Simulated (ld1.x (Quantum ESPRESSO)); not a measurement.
# Pseudopotential generation for Zr: ultrasoft, PBEsol

Do these settings give a usable potential? It is generated, then checked for transferability, scattering, ghosts and hardness.

Program: ld1.x (Quantum ESPRESSO) 7.5. Reference atom: PBEsol, scalar-relativistic, spherical and spin-unpolarised. All values are calculated.

### 1 Settings

The settings as typed:

```json
{
  "element": "zirconium (Zr, Z = 40)",
  "type": "ultrasoft",
  "frozen core": "[Ar] 3d10",
  "valence charge": "12",
  "reference configuration": "4s2 4p6 4d2 5s2 5p0",
  "partial waves": "4s (bound): rcut 1.65, rcutus 2.05 bohr; 5s (bound): rcut 1.65, rcutus 2.05 bohr; 4p (bound): rcut 2.10, rcutus 2.45 bohr; 5p (bound, empty): rcut 2.10, rcutus 2.45 bohr; 4d (bound): rcut 2.40, rcutus 2.55 bohr; 4d channel at 0.1 Ry: rcut 2.40, rcutus 2.55 bohr",
  "local potential": "all-electron potential smoothed inside 1.90 bohr (lloc = -1)",
  "core correction": "not asked for",
  "augmentation charge": "PSQ, inside the norm-conserving radii"
}
```

The nodes and maxima of the atom's own shells, from an earlier all-electron run, set the scale for the radii.

All-electron outer shells of the reference configuration (PBEsol, scalar-relativistic, ld1.x):

| shell | level (eV) | outermost node (bohr) | outermost maximum (bohr) |
| --- | --- | --- | --- |
| 3p | -317.38 | 0.18 | 0.40 |
| 3d | -174.70 | – | 0.35 |
| 4s | -54.46 | 0.55 | 1.08 |
| 4p | -32.43 | 0.56 | 1.17 |
| 5s | -4.46 | 1.47 | 3.15 |
| 4d | -3.61 | 0.58 | 1.61 |
| 5p | -1.45 | 1.70 | 4.10 |

### 2 Generation

File Zr.in:

```
 &input
   title='Zr', zed=40., rel=1, dft='PBESOL', iswitch=3,
   config='[Kr] 4d2 5s2 5p0',
   nld=3, rlderiv=2.75, eminld=-6.0, emaxld=5.0, deld=0.02
 /
 &inputp
   pseudotype=3, tm=.true., lloc=-1, rcloc=1.90,
   nlcc=.false.,
   which_augfun='PSQ', rmatch_augfun_nc=.true.,
   file_pseudopw='Zr.UPF', file_wfcaegen='ae.wfc', file_wfcncgen='nc.wfc', file_beta='beta', file_chi='chi', file_wfcusgen='us.wfc'
 /
6
4S  1  0   2.00   0.00  1.65  2.05  0.0
5S  2  0   2.00   0.00  1.65  2.05  0.0
4P  2  1   6.00   0.00  2.10  2.45  0.0
5P  3  1   0.00   0.00  2.10  2.45  0.0
4D  3  2   2.00   0.00  2.40  2.55  0.0
4D  3  2   0.00   0.10  2.40  2.55  0.0
 &test
   configts(1)='4s2 4p6 4d2 5s2 5p0'
 /
```

On the command line:

```
$ ld1.x < Zr.in > Zr.out
```

What the program wrote to Zr.out (without the banner and most projector matrices):

```text
     Program LD1 v.7.5
     --------------------------- All-electron run ----------------------------

     Zr
     scalar relativistic calculation

     atomic number is 40.00
     dft =PBESOL   lsd =0 sic =0 latt =0  beta=0.20 tr2=1.0E-14
     Exchange-correlation= PBESOL
                           (   1   4  10   8   0   0   0)
     mesh =1225 r(mesh) = 100.59681 a.u. xmin = -7.00 dx = 0.01250
     1 Ry =  13.60569312 eV, c = 137.03599908

     n l     nl                  e(Ry)          e(Ha)          e(eV)
     1 0     1S 1( 2.00)     -1309.2595      -654.6298    -17813.3831
     2 0     2S 1( 2.00)      -181.4208       -90.7104     -2468.3563
     2 1     2P 1( 6.00)      -161.8179       -80.9090     -2201.6449
     3 0     3S 1( 2.00)       -29.7112       -14.8556      -404.2418
     3 1     3P 1( 6.00)       -23.3268       -11.6634      -317.3773
     4 0     4S 1( 2.00)        -4.0024        -2.0012       -54.4555
     4 1     4P 1( 6.00)        -2.3835        -1.1917       -32.4290
     3 2     3D 1(10.00)       -12.8400        -6.4200      -174.6977
     4 2     4D 1( 2.00)        -0.2654        -0.1327        -3.6116
     5 0     5S 1( 2.00)        -0.3281        -0.1641        -4.4645
     5 1     5P 1( 0.00)        -0.1068        -0.0534        -1.4534

     final scf error:  9.9E-15 reached in  24 iterations

     Etot =   -7192.968336 Ry,   -3596.484168 Ha,  -97865.319830 eV

     Ekin =    7395.350392 Ry,    3697.675196 Ha,  100618.867970 eV
     Encl =  -17324.166849 Ry,   -8662.083424 Ha, -235707.297756 eV
     Eh   =    2959.479937 Ry,    1479.739969 Ha,   40265.775833 eV
     Exc  =    -223.631817 Ry,    -111.815909 Ha,   -3042.665877 eV

     normalization and overlap integrals

     s(1S/1S) =  1.000000  <r> =   0.0371  <r2> =    0.0019  r(max) =   0.0241
     s(2S/2S) =  1.000000  <r> =   0.1627  <r2> =    0.0312  r(max) =   0.1368
     s(2P/2P) =  1.000000  <r> =   0.1418  <r2> =    0.0246  r(max) =   0.1093
     s(3S/3S) =  1.000000  <r> =   0.4588  <r2> =    0.2414  r(max) =   0.4060
     s(3P/3P) =  1.000000  <r> =   0.4624  <r2> =    0.2492  r(max) =   0.4010
     s(4S/4S) =  1.000000  <r> =   1.2127  <r2> =    1.6688  r(max) =   1.0764
     s(4P/4P) =  1.000000  <r> =   1.3690  <r2> =    2.1534  r(max) =   1.1748
     s(3D/3D) =  1.000000  <r> =   0.4527  <r2> =    0.2479  r(max) =   0.3451
     s(4D/4D) =  1.000000  <r> =   2.2978  <r2> =    6.6186  r(max) =   1.6058
     s(5S/5S) =  1.000000  <r> =   3.7097  <r2> =   15.7075  r(max) =   3.1538
     s(5P/5P) =  1.000000  <r> =   5.1028  <r2> =   30.3280  r(max) =   4.1005

     ------------------------ End of All-electron run ------------------------

     --------------------- Generating US pseudopotential ---------------------

      Generating local potential from pseudized AE potential:
      Matching radius rcloc =   1.9000

      Local pseudo, rcloc= 1.889 Estimated cut-off energy=     6.99 Ry
      Wfc-us  4S rcutus= 2.036  Estimated cut-off energy=    13.35 Ry
      Wfc-us  5S rcutus= 2.036  Estimated cut-off energy=    27.18 Ry
      Wfc-us  4P rcutus= 2.426  Estimated cut-off energy=    14.72 Ry
      Wfc-us  5P rcutus= 2.426  Estimated cut-off energy=    27.67 Ry
      Wfc-us  4D rcutus= 2.550  Estimated cut-off energy=    17.69 Ry
      Wfc-us  4D rcutus= 2.550  Estimated cut-off energy=    19.82 Ry

     Q pseudized with Bessel functions
     Expected ecutrho=      94.7607 due to l1=  0   l2=  2

     ------------------- End of pseudopotential generation -------------------

     [... the all-electron block is printed once more ...]


     Computing logarithmic derivative in   2.76597
     Message from routine run_pseudo:
     Warning: convergence not achieved
     Computing logarithmic derivative in   2.76597
     Computing the partial wave expansion
     R is outside the sphere for l=    0 j= 0.00
     R is outside the sphere for l=    0 j= 0.00
     R is outside the sphere for l=    1 j= 0.00
     R is outside the sphere for l=    1 j= 0.00
     R is outside the sphere for l=    2 j= 0.00
     R is outside the sphere for l=    2 j= 0.00

     ---------------------- Testing the pseudopotential ----------------------

     Zr
     scalar relativistic calculation

     atomic number is 40.00   valence charge is 12.00
     dft =PBESOL   lsd =0 sic =0 latt =0  beta=0.20 tr2=1.0E-14
     mesh =1225 r(mesh) = 100.59681 xmin = -7.00 dx = 0.01250

     n l     nl             e AE (Ry)        e PS (Ry)    De AE-PS (Ry)
     1 0     4S   1( 2.00)       -4.00241       -4.00238       -0.00002
     2 1     4P   1( 6.00)       -2.38349       -2.38347       -0.00002
     3 2     4D   1( 2.00)       -0.26544       -0.26543       -0.00001
     2 0     5S   1( 2.00)       -0.32814       -0.32813       -0.00001
     3 1     5P   1( 0.00)       -0.10682       -0.10682       -0.00000

     eps = 1.1E-12  iter =201

     Etot =   -7192.968336 Ry,   -3596.484168 Ha,  -97865.319830 eV
     Etotps =   -95.045495 Ry,     -47.522747 Ha,   -1293.159834 eV

     Ekin =      21.468386 Ry,      10.734193 Ha,     292.092269 eV
     Encl =    -191.911680 Ry,     -95.955840 Ha,   -2611.091422 eV
     Ehrt =      74.979507 Ry,      37.489754 Ha,    1020.148166 eV
     Ecxc =     -11.176620 Ry,      -5.588310 Ha,    -152.065665 eV
     Epseu=      11.594912 Ry,       5.797456 Ha,     157.756818 eV

     ---------------------- End of pseudopotential test ----------------------
```

Run time: 2.3 s. Hardware: 1 thread of Neoverse-V1, shared host. This counts the later configuration tests of the new file too.

Partial waves on a coarse radial grid (AE all-electron, PS pseudo):

```csv
r (bohr),4s AE,4s PS
0.128,0.3296,0.2562
0.255,-0.3652,0.4964
0.382,-0.5321,0.7096
0.510,-0.1573,0.8865
0.638,0.3310,1.0178
0.765,0.7142,1.0989
0.893,0.9469,1.1313
1.020,1.0425,1.1180
1.148,1.0398,1.0655
1.275,0.9750,0.9834
1.402,0.8772,0.8815
1.530,0.7652,0.7689
1.658,0.6530,0.6558
1.785,0.5488,0.5501
1.912,0.4554,0.4556
2.040,0.3736,0.3736
2.168,0.3041,0.3041
2.295,0.2464,0.2464
2.422,0.1986,0.1986
2.550,0.1591,0.1591
2.678,0.1271,0.1271
2.805,0.1014,0.1014
2.932,0.0807,0.0807
3.060,0.0640,0.0640
3.188,0.0506,0.0506
3.315,0.0401,0.0401
```

### 3 Configuration tests

File Zr.test.in:

```
 &input
   title='Zr', zed=40., rel=1, dft='PBESOL', iswitch=2,
   config='[Kr] 4d2 5s2 5p0'
 /
 &test
   file_pseudo='Zr.UPF', nconf=8,
   configts(1)='4s2 4p6 4d2 5s2 5p0',
   configts(2)='4s2 4p6 4d2 5s1 5p0',
   configts(3)='4s2 4p6 4d2 5s0 5p0',
   configts(4)='4s2 4p6 4d1 5s0 5p0',
   configts(5)='4s2 4p6 4d3 5s1 5p0',
   configts(6)='4s2 4p6 4d2 5s1 5p1',
   configts(7)='4s2 4p6 4d2 5s0 5p1',
   configts(8)='4s2 4p6 4d0 5s0 5p0'
 /
```

On the command line:

```
$ ld1.x < Zr.test.in > Zr.test.out
```

Zr.test.out, the pseudopotential blocks, each with the warnings that came before it, shortened:

```text
     Warning: convergence not achieved
     ---------------------- Testing the pseudopotential ----------------------

     Zr
     scalar relativistic calculation

     atomic number is 40.00   valence charge is 12.00
     dft =PBESOL   lsd =0 sic =0 latt =0  beta=0.20 tr2=1.0E-14
     mesh =1225 r(mesh) = 100.59681 xmin = -7.00 dx = 0.01250

     n l     nl             e AE (Ry)        e PS (Ry)    De AE-PS (Ry)
     1 0     4S   1( 2.00)       -4.00241       -4.00238       -0.00002
     2 1     4P   1( 6.00)       -2.38349       -2.38347       -0.00002
     3 2     4D   1( 2.00)       -0.26544       -0.26543       -0.00001
     2 0     5S   1( 2.00)       -0.32814       -0.32813       -0.00001
     3 1     5P   1( 0.00)       -0.10682       -0.10682       -0.00000

     eps = 6.9E-12  iter =201

     Etot =   -7192.968336 Ry,   -3596.484168 Ha,  -97865.319830 eV
     Etotps =   -95.045494 Ry,     -47.522747 Ha,   -1293.159826 eV

     Ekin =      21.468385 Ry,      10.734193 Ha,     292.092265 eV
     Encl =    -191.911678 Ry,     -95.955839 Ha,   -2611.091402 eV
     Ehrt =      74.979507 Ry,      37.489753 Ha,    1020.148158 eV
     Ecxc =     -11.176620 Ry,      -5.588310 Ha,    -152.065664 eV
     Epseu=      11.594912 Ry,       5.797456 Ha,     157.756817 eV

     ---------------------- End of pseudopotential test ----------------------

     ---------------------- Testing the pseudopotential ----------------------

     Zr
     [...]
     n l     nl             e AE (Ry)        e PS (Ry)    De AE-PS (Ry)
     1 0     4S   1( 2.00)       -4.49426       -4.49752        0.00326
     2 1     4P   1( 6.00)       -2.87558       -2.87850        0.00292
     3 2     4D   1( 2.00)       -0.73531       -0.73649        0.00118
     2 0     5S   1( 1.00)       -0.73321       -0.73317       -0.00004
     3 1     5P   1( 0.00)       -0.45904       -0.45910        0.00006

     eps = 8.6E-15  iter =153

     Etot =   -7192.441299 Ry,   -3596.220650 Ha,  -97858.149121 eV
     Etotps =   -94.518429 Ry,     -47.259215 Ha,   -1285.988743 eV
     dEtot_ae =       0.527037 Ry
     dEtot_ps =       0.527065 Ry,   Delta E=      -0.000028 Ry

     [...]
     ---------------------- End of pseudopotential test ----------------------
```

6 tests gave no usable energy difference (4s2 4p6 4d2 5s0 5p0; 4s2 4p6 4d1 5s0 5p0; 4s2 4p6 4d3 5s1 5p0; 4s2 4p6 4d2 5s1 5p1; others); the test run stopped with "negative rho".

The tests as a table, with energies relative to 4s2 4p6 4d2 5s2 5p0.

```csv
valence configuration,charge,ΔE all-electron (eV),error AE − PS (meV)
4s2 4p6 4d2 5s1 5p0,+1,7.171,-0.4
```

### 4 Logarithmic derivatives

Taken from the files of the generation run. The phase is arctan(r·u′/u) with u = r·R, unwrapped, with energies in Ry. A pole is an energy at which the radial function vanishes at the test radius. The pseudo phase is shifted by a multiple of π to meet the all-electron one at the reference energy. Levels narrower than the energy grid can be missing from the poles. Left out: p, where the overlap operator is not positive , so their phases aren't trusted. The last column is the largest difference on the grid between −1 and +1 Ry.

```tsv
channel	radius (bohr)	reference (Ry)	poles AE	poles PS	window around the reference with phases within 0.05 rad (Ry)	largest difference near zero (rad)
s	2.77	-0.33	-3.96, 2.54	-3.96, 2.56	the whole range	0.000
d	2.77	-0.27	0.32	0.32	below 2.6	0.000
```

Phases (rad) along the scan:

```csv
E (Ry),s AE,s PS,d AE,d PS
-6.00,1.405,1.405,1.421,1.421
-5.48,1.393,1.393,1.413,1.413
-4.96,1.376,1.376,1.405,1.405
-4.44,1.339,1.339,1.395,1.395
-3.92,-1.633,-1.632,1.383,1.383
-3.40,-1.764,-1.764,1.367,1.367
-2.88,-1.801,-1.801,1.347,1.347
-2.36,-1.840,-1.840,1.319,1.319
-1.84,-1.894,-1.894,1.275,1.275
-1.32,-1.983,-1.983,1.192,1.192
-0.80,-2.164,-2.164,0.944,0.944
-0.28,-2.675,-2.675,-0.776,-0.776
0.24,-3.795,-3.794,-1.535,-1.535
0.76,-4.342,-4.341,-1.703,-1.703
1.28,-4.535,-4.534,-1.825,-1.826
1.80,-4.631,-4.630,-1.999,-2.002
2.32,-4.692,-4.691,-2.438,-2.458
2.84,-4.738,-4.736,-3.631,-3.682
3.36,-4.778,-4.776,-4.282,-4.305
3.88,-4.819,-4.815,-4.489,-4.503
4.40,-4.868,-4.861,-4.586,-4.598
4.92,-4.935,-4.922,-4.646,-4.657
```

### 5 Plane-wave convergence, by spherical Bessel functions

This step uses the generator's waves and projectors in a separate script. Basis: spherical Bessel functions vanishing at 20 bohr, q² up to the cutoff; potential fixed at the reference.

No cutoffs are read. The overlap operator is not positive in p (lowest eigenvalue -0.572), so the test is not defined there. The ghost test is not conclusive.

### 6 Outcome

| quantity | value |
| --- | --- |
| cutoffs | not determined |
| bound ghosts | not determined |
| largest test error (AE − PS) | -0.4 meV, for 4s2 4p6 4d2 5s1 5p0 (6 tests unsolved) |
| largest phase difference near zero energy, channels read | 0.000 rad |
| lowest eigenvalue of the overlap (Bessel basis) | -0.572 (p) |
| density cutoff estimated by the generator | 95 Ry |

**Reading.** The overlap operator is not positive definite in p, so a plane-wave run would break down once the basis is large enough. By total energies transferability is very good where solved: the largest error is 0.4 meV on 7.2 eV, for 4s2 4p6 4d2 5s1 5p0. The test run broke off, so later configurations gave nothing; the verdict rests on few tests. No cutoffs are read. Ghosts could not be judged. Near zero energy the phases of the channels with partial waves that could be evaluated agree within 0.001 rad.
